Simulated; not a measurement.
# TmCu: a trial structure relaxed, part 2 of 2

Aim: relax a trial structure of TmCu and see where it ends.

DFT PBE, scalar-relativistic, plane waves, PAW; 4f electrons in the core of a trivalent norm-conserving potential.

## (4) Full relaxation

The end of the coarse run is made exact in the group found at a tolerance of 0.06 Å and reduced to its primitive cell.

Contents of input.yaml:

```yaml
crystal:
  lattice:
    - [3.4117744762, 0.0, 0.0]
    - [0.0, 3.4117744762, 0.0]
    - [0.0, 0.0, 3.4117744762]
  atoms:
    - { symbol: Tm, position: [0.0, 0.0, 0.0] }
    - { symbol: Cu, position: [0.5, 0.5, 0.5] }
basis:
  ecutwfc: 690
kpoints:
  mp_grid: { grid: [16, 16, 16] }
hamiltonian:
  xc: pbe
  pseudopotentials:
    kind: paw
    paw: { Tm: "pseudopotentials/pbe/nc/lanthanide_3plus/Tm.nc.paw" }
scf:
  occupations: { method: gaussian, width: 0.1 }
output:
  forces: true
  stress: true
  eigenvalues: true
relax:
  adjacent_minimum: "off"
  f_tol: 0.01
  max_steps: 80
  cell: { stress_tol: 0.05 }
```

Command:

```sh
$ dft run input.yaml --threads 1 --pin off --max-ram 2560MiB --backend cpu --events-out ev --progress --plain --runs-dir out
```

What it wrote (excerpt; [...] marks lines left out):

```text
Warning: RAYON_NUM_THREADS=1 ignored (pool sized by the plan → 1); use --threads N
Tm: read from a norm-conserving record beside PAW files; such a site has no one-centre terms, and under a hybrid no exact exchange with its core (scaled_semilocal), whatever hamiltonian.pseudopotentials.frozen_core_exchange says
[...]
Pseudopotentials: kind: paw
Pseudopotential: Tm, nc, valence charge 11, recommended cutoff 680.284656 eV (normal), <dir>
Pseudopotential: Cu, paw, valence charge 19, recommended cutoff 420 eV (normal), Cu.paw
Functional definition: PBE
[...]
Crystal: 2 atoms, lattice volume = 39.714 Å³
Basis set: ecut = 690 eV, 1647 PW (Γ), exchange–correlation on 60×60×60 points (8 copies of the dense FFT grid, shifted against one another)
Bands: 19, of which v1, the nominal top of the filled ones, is band 15 counted from 1 (14 counted from 0)
Symmetry: 48 space group operations
[...]
       -0.000000      -0.003971       0.000000
       -0.000000       0.000000      -0.003971
  P = ⅓ Tr σ = -0.0040 GPa (-0.040 kbar)
--- Band table (eV; the first three rows and the last of 165) ---
  k-point 0: bands = ["-99.9951", "-57.3539", "-57.3539", "-57.3539", "-39.6676", "-12.3316", "-12.3316", "-12.3316", "5.7240", "9.1820", "9.1820", "9.9678", "9.9678", "9.9678", "13.5728", "13.5728", "18.3807", "18.3807", "18.3807"]
[...]
--- Relaxed structure (3 steps of the walk, 3 accepted, 1 SCFs on fresh bases) ---
  F+E_penalty+E_count = -7873.73038036 eV   max|allowed force component| = 4.260e-29 eV/Å   (the final SCF, on the basis selected at the relaxed cell)
  cell:  # Å, volume = 39.6515 Å³
    - [3.4099897747597363, 8.024708101613482e-36, 7.222237291452134e-35]
    - [2.407412430484045e-35, 3.4099897747597363, 6.419766481290786e-35]
    - [5.617295671129437e-35, 6.419766481290786e-35, 3.4099897747597363]
  atoms:
    - { symbol: Tm, position: [2.2050589504613947e-37, -1.470039300200637e-37, 4.278377455839738e-48] }
    - { symbol: Cu, position: [0.5000000000000001, 0.5000000000000001, 0.5000000000000001] }
```

Wall time 1.8 min (1 thread of Intel Xeon at 2.50GHz (Skylake/Cascade Lake), shared host); peak memory 0.51 GiB.

Step by step:

```
step  energy from step 1 (eV/cell)  largest force component (eV/Å)  pressure (GPa)  volume (Å³)
   1                        0.0000                          0.0000           -0.13        39.71
   2                       -0.0002                          0.0000            0.12        39.60
   3                       -0.0001                          0.0000            0.00        39.65
   4                        0.0000                          0.0000            0.00        39.65
```

Step 1 is the start. Step 4 repeats the geometry before it on a plane-wave basis chosen anew for that cell, so its energy need not be comparable with the rows above.

|  | before | after | change |
| --- | --- | --- | --- |
| a (Å) | 3.412 | 3.410 | -0.1 % |
| b (Å) | 3.412 | 3.410 | -0.1 % |
| c (Å) | 3.412 | 3.410 | -0.1 % |
| volume (Å³/atom) | 19.86 | 19.83 | -0.2 % |
| shortest distance (Å) | 2.955 | 2.953 | -0.1 % |
| space group (0.01 Å) | Pm-3m | Pm-3m | same |

Forces and stress were held to the start's 48 operations: a distortion of lower symmetry was not tested.

## (5) Outcome

This closing draws on all 2 parts. Changes of volume or cell count from the first structure of part 1.

| quantity | value |
| --- | --- |
| symmetry at the end (tolerance 0.05 Å) | space group Pm-3m (No. 221) |
| conventional cell | a = 3.410 Å, b = 3.410 Å, c = 3.410 Å, α = 90.00°, β = 90.00°, γ = 90.00° |
| volume | 19.83 Å³/atom |
| energy over the elements | -0.35 eV/atom |
| gap on the mesh | none (metal) |

In words: The symmetry goes from space group P4/mmm (No. 123) to space group Pm-3m (No. 221), and the volume per atom grows by 26.2 % from the first guess. It lies below the elements, which doesn't yet make it stable: competing phases were not computed in this session. No finished test with a distortion of lower symmetry is shown, so the end may be a saddle point. The runs treat Tm without spin-orbit coupling. The lanthanide's 4f electrons sit in the core of its potential, so it is trivalent by construction and shows no f bands or moments.

